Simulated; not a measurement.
# CmI2: the cost of one run

Computed with an electronic-structure code (DFT PBE+U (U_eff = 4 eV on Cm 5f), scalar-relativistic, plane waves, PAW, unless a step's input says otherwise).

10 further runs of the same task are left out: 3 that didn't finish, 7 set aside as unsound or not needed.

## (1) The starting structure

The structure is trigonal, space group P-3m1 (No. 164). The conventional cell has a = 4.874 Å, b = 4.874 Å, c = 7.863 Å, α = 90.00°, β = 90.00°, γ = 120.00°. Cm (site symmetry -3m) is surrounded by 6 I at 3.44 Å. I (site symmetry 3m) is surrounded by 3 Cm at 3.44 Å.

Coordinates:

```cif
data_structure
_symmetry_space_group_name_H-M 'P-3m1'
_symmetry_Int_Tables_number 164
_cell_length_a 4.8744
_cell_length_b 4.8744
_cell_length_c 7.8634
_cell_angle_alpha 90.000
_cell_angle_beta 90.000
_cell_angle_gamma 120.000
_cell_volume 161.80
loop_
_atom_site_label
_atom_site_type_symbol
_atom_site_symmetry_multiplicity
_atom_site_Wyckoff_symbol
_atom_site_fract_x
_atom_site_fract_y
_atom_site_fract_z
_atom_site_occupancy
Cm1 Cm 1 a 0.00000 0.00000 0.00000 1
I1 I 2 d 0.33333 0.66667 0.25200 1
```

Starting moments: Cm 7.00 μB.

## (2) A coarse mesh, to find the state of the open shells

input.yaml reads:

```yaml
crystal:
  lattice:
    - [4.8743915919, 0.0, 0.0]
    - [-2.4371957959, 4.2213469465, 0.0]
    - [0.0, 0.0, 7.8634053038]
  atoms:
    - { symbol: Cm, position: [0.0, 0.0, 0.0], spin: 7.0 }
    - { symbol: I, position: [0.3333333333, 0.6666666667, 0.252] }
    - { symbol: I, position: [0.6666666667, 0.3333333333, 0.748] }
basis:
  ecutwfc: 420
  ecutrho_ratio: 4
kpoints:
  mp_grid: { grid: [3, 3, 2] }
hamiltonian:
  xc: pbe
  hubbard: { sites: [{ species: Cm, l: f, u_eff: 4.0 }] }
scf:
  occupations: { method: gaussian, width: 0.05 }
output:
  forces: true
  stress: true
  eigenvalues: true
  populations: true
  hubbard: { sites: [{ species: Cm, l: f }] }
magnetization:
  spin_polarized: true
```

Launch:

```console
dft run input.yaml --threads 2 --pin off --max-ram 3072MiB --backend cpu --events-out ev --progress --plain --runs-dir out
```

**Question.** How long does this run take on 2 threads of Arm Neoverse V2, shared host, and how much memory does it need?

About 5.4 s, with a peak of 0.53 GiB.
